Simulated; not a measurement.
**Zn3Cl: a trial structure relaxed**

Aim: relax Zn3Cl from this start, anti-BiF3 (D0_3) type (Fm-3m, No. 225), and see where it ends.

Program: an electronic-structure code. Level of theory: DFT PBE, scalar-relativistic, plane waves, PAW. These are calculated values, not measurements.

1 further run of the same task is left out (it didn't finish).

## (1) Starting point

Symmetry: Fm-3m, No. 225, cubic system. The conventional cell has a = 6.777 Å, b = 6.777 Å, c = 6.777 Å, α = 90.00°, β = 90.00°, γ = 90.00°. Zn (site symmetry m-3m) is surrounded by 8 Zn at 2.93 Å. Zn (site symmetry -43m) has 4 Zn at 2.93 Å and 4 Cl at 2.93 Å as nearest neighbours. Cl (site symmetry m-3m) is surrounded by 8 Zn at 2.93 Å.

Coordinates:

```
Zn Cl
1.0
     0.00000    3.38861    3.38861
     3.38861    0.00000    3.38861
     3.38861    3.38861    0.00000
Zn Cl
3 1
Direct
  0.50000 0.50000 0.50000
  0.25000 0.25000 0.25000
  0.75000 0.75000 0.75000
  0.00000 0.00000 0.00000
```

## (2) Probe: one point at the start

Input file input.yaml:

```yaml
crystal:
  lattice:
    - [0.0, 3.3886086865, 3.3886086865]
    - [3.3886086865, 0.0, 3.3886086865]
    - [3.3886086865, 3.3886086865, 0.0]
  atoms:
    - { symbol: Zn, position: [0.5, 0.5, 0.5] }
    - { symbol: Zn, position: [0.25, 0.25, 0.25] }
    - { symbol: Zn, position: [0.75, 0.75, 0.75] }
    - { symbol: Cl, position: [0.0, 0.0, 0.0] }
basis:
  ecutwfc: 420
kpoints:
  mp_grid: { grid: [6, 6, 6] }
hamiltonian:
  xc: pbe
scf:
  occupations: { method: gaussian, width: 0.1 }
  lower_state_search: "off"
output:
  forces: true
  stress: true
  eigenvalues: true
```

The run is started by

```console
$ dft run input.yaml --threads 1 --pin off --max-ram 2560MiB --backend cpu --events-out ev --progress --plain --runs-dir out
```

Log, shortened:

```text
[...]
SCF converged after 7 iterations
Free energy (F): -11035.775496 eV
[...]
E sigma→0 (E₀):  -11035.766915 eV
Entropy (-TS):   -0.017163 eV (-4.291 meV/atom)
Fermi energy:    7.184231 eV
[...]
--- Forces (eV/Å), atoms counted from 1 ---
  atom   1  Zn     0.00000000     0.00000000    -0.00000000
  atom   2  Zn    -0.00000000     0.00000000     0.00000000
  atom   3  Zn     0.00000000     0.00000000     0.00000000
  atom   4  Cl    -0.00000000     0.00000000     0.00000000
[...]
--- Stress (GPa, compression-positive) ---
        2.130638       0.000000       0.000000
        0.000000       2.130638       0.000000
        0.000000       0.000000       2.130638
  P = ⅓ Tr σ = 2.1306 GPa (21.306 kbar)
--- Band table (eV; the first three rows and the last of 16) ---
  k-point 0: bands = ["-8.3905", "0.2670", "0.2670", "0.3320", "0.3320", "0.3320", "0.3579", "0.3579", "0.3579", "0.7274", "0.7274", "0.8150", "0.8150", "0.8150", "0.8301", "0.8301", "1.2411", "3.7234", "3.7234", "3.7234", "8.5704", "9.4381", "9.4381", "9.4381", "10.8084", "10.8084"]
[...]
```

It took 3.6 s on 1 thread of Intel Xeon Platinum 8259CL at 2.50GHz (Skylake/Cascade Lake), shared host; peak memory 0.41 GiB.

The probe gives pressure 2.1 GPa, largest force 0.00 eV/Å, gap on this mesh none (metal). The gap decides the next run's mesh: 12×12×12 points.

## (3) Relaxing cell and atoms

Edit input.yaml of step 2 so:

```diff
@@ -13,3 +13,3 @@
 kpoints:
-  mp_grid: { grid: [6, 6, 6] }
+  mp_grid: { grid: [12, 12, 12] }
 hamiltonian:
@@ -18,3 +18,2 @@
   occupations: { method: gaussian, width: 0.1 }
-  lower_state_search: "off"
 output:
@@ -23 +22,6 @@
   eigenvalues: true
+relax:
+  adjacent_minimum: "off"
+  f_tol: 0.01
+  max_steps: 80
+  cell: { stress_tol: 0.05 }
```

The run is started by

```console
$ dft run input.yaml --threads 1 --pin off --max-ram 2560MiB --backend cpu --events-out ev --progress --plain --runs-dir out
```

Log, shortened:

```text
Warning: RAYON_NUM_THREADS=1 ignored (pool sized by the plan → 1); use --threads N
[...]
Pseudopotentials: kind: paw
Pseudopotential: Zn, paw, valence charge 12, recommended cutoff 420 eV (normal), Zn.paw
Pseudopotential: Cl, paw, valence charge 7, recommended cutoff 420 eV (normal), Cl.paw
Functional definition: PBE
[...]
Crystal: 4 atoms, lattice volume = 77.821 Å³
Basis set: ecut = 420 eV, 1471 PW (Γ), exchange–correlation on 72×72×72 points (8 copies of the dense FFT grid, shifted against one another)
Bands: 26, of which v1, the nominal top of the filled ones, is band 22 counted from 1 (21 counted from 0)
Symmetry: 48 space group operations
Space group: Fm-3m (ITA 225), of the structure as read, at distance tolerance 4.3e-5 Å
k-points: 72 of 1728
[...]
SCF iter   1: F=—  HF=-11035.805983 eV  |F-HF|=—  |Δ(HF+E_count)|=         —  Δρ=2.60e-3  dr2=4.82e-3  ethr=1.77e-3  ⟨swp⟩=5.7  Hψ=7963  notcnv=0
[...]
       -0.000000       0.033377       0.000000
       -0.000000       0.000000       0.033377
  P = ⅓ Tr σ = 0.0334 GPa (0.334 kbar)
--- Band table (eV; the first three rows and the last of 72) ---
[... band rows left out ...]
[...]
--- Relaxed structure (3 steps of the walk, 3 accepted, 1 SCFs on fresh bases) ---
  F+E_penalty+E_count = -11035.83058889 eV   max|allowed force component| = 2.012e-16 eV/Å   (the final SCF, on the basis selected at the relaxed cell)
  cell:  # Å, volume = 82.3722 Å³
    - [1.7833802115134561e-34, 3.453426360427075, 3.453426360427075]
    - [3.453426360427075, 6.751367943586657e-34, 3.453426360427075]
    - [3.453426360427075, 3.453426360427075, 3.057223219737354e-34]
  atoms:
    - { symbol: Zn, position: [0.49999999999999994, 0.49999999999999994, 0.49999999999999994] }
    - { symbol: Zn, position: [0.24999999999999997, 0.24999999999999997, 0.24999999999999997] }
    - { symbol: Zn, position: [0.7499999999999999, 0.7499999999999999, 0.7499999999999999] }
    - { symbol: Cl, position: [-2.611469094767153e-33, 2.2071087701863404e-33, 1.568894377948981e-33] }
```

Run time: 52 s. Hardware: 1 thread of Intel Xeon Platinum 8259CL at 2.50GHz (Skylake/Cascade Lake), shared host; peak memory 0.51 GiB.

Step by step:

| step | energy from step 1 (eV/cell) | largest force component (eV/Å) | pressure (GPa) | volume (Å³) |
| --- | --- | --- | --- | --- |
| 1 | 0.0000 | 0.0000 | 2.01 | 77.82 |
| 2 | -0.0253 | 0.0000 | 0.36 | 81.52 |
| 3 | -0.0261 | 0.0000 | 0.04 | 82.37 |
| 4 | -0.0275 | 0.0000 | 0.03 | 82.37 |

Step 1 is the start. Step 4 repeats the geometry before it on a plane-wave basis chosen anew for that cell, so its energy need not be comparable with the rows above.

Lengths and angles in the start's conventional setting:

|  | before | after | change |
| --- | --- | --- | --- |
| a (Å) | 6.777 | 6.907 | +1.9 % |
| b (Å) | 6.777 | 6.907 | +1.9 % |
| c (Å) | 6.777 | 6.907 | +1.9 % |
| volume (Å³/atom) | 19.46 | 20.59 | +5.8 % |
| shortest distance (Å) | 2.935 | 2.991 | +1.9 % |
| space group (0.01 Å) | Fm-3m | Fm-3m | same |

The run keeps the 48 symmetry operations of the start, so it could not have lowered the symmetry.

## (4) Stability test: the unmoved cell on a coarse mesh

Input file input.yaml:

```yaml
crystal:
  lattice:
    - [-3.4534263604, 0.0, -3.4534263604]
    - [-3.4534263604, -3.4534263604, 0.0]
    - [-6.9068527209, 3.4534263604, 3.4534263604]
  atoms:
    - { symbol: Zn, position: [0.25, 0.25, 0.25] }
    - { symbol: Zn, position: [0.75, 0.75, 0.75] }
    - { symbol: Zn, position: [0.625, 0.625, 0.125] }
    - { symbol: Zn, position: [0.125, 0.125, 0.625] }
    - { symbol: Zn, position: [0.875, 0.875, 0.375] }
    - { symbol: Zn, position: [0.375, 0.375, 0.875] }
    - { symbol: Cl, position: [0.5, 0.5, 0.5] }
    - { symbol: Cl, position: [1.0, 1.0, 0.0] }
basis:
  ecutwfc: 420
kpoints:
  mp_grid: { grid: [6, 6, 6] }
hamiltonian:
  xc: pbe
scf:
  occupations: { method: gaussian, width: 0.1 }
output:
  forces: true
  stress: true
  eigenvalues: true
```

The run is started by

```console
$ dft run input.yaml --threads 1 --pin off --max-ram 2560MiB --backend cpu --events-out ev --progress --plain --runs-dir out
```

Log, shortened:

```text
[...]
SCF converged after 7 iterations
Free energy (F): -22071.643386 eV
[...]
E sigma→0 (E₀):  -22071.631081 eV
Entropy (-TS):   -0.024609 eV (-3.076 meV/atom)
Fermi energy:    6.439413 eV
[...]
--- Forces (eV/Å), atoms counted from 1 ---
  atom   1  Zn     0.00000000     0.00000000     0.00000000
  atom   2  Zn     0.00000000     0.00000000     0.00000000
  atom   3  Zn     0.00493643    -0.00493643    -0.00493643
  atom   4  Zn     0.00493643    -0.00493643    -0.00493643
  atom   5  Zn    -0.00493643     0.00493643     0.00493643
  atom   6  Zn    -0.00493643     0.00493643     0.00493643
  atom   7  Cl     0.00000000    -0.00000000     0.00000000
  atom   8  Cl    -0.00000000     0.00000000    -0.00000000
[...]
--- Stress (GPa, compression-positive) ---
        0.094448       0.102809       0.102809
        0.102809       0.094448      -0.102809
        0.102809      -0.102809       0.094448
  P = ⅓ Tr σ = 0.0944 GPa (0.944 kbar)
--- Band table (eV; the first three rows and the last of 32) ---
[...]
```

Run time: 22 s. Hardware: 1 thread of Intel Xeon Platinum 8259CL at 2.50GHz (Skylake/Cascade Lake), shared host; peak memory 0.58 GiB.

The cell is 2 times the relaxed one, so that distortions of longer period can show.

[end of part 1 of 2]
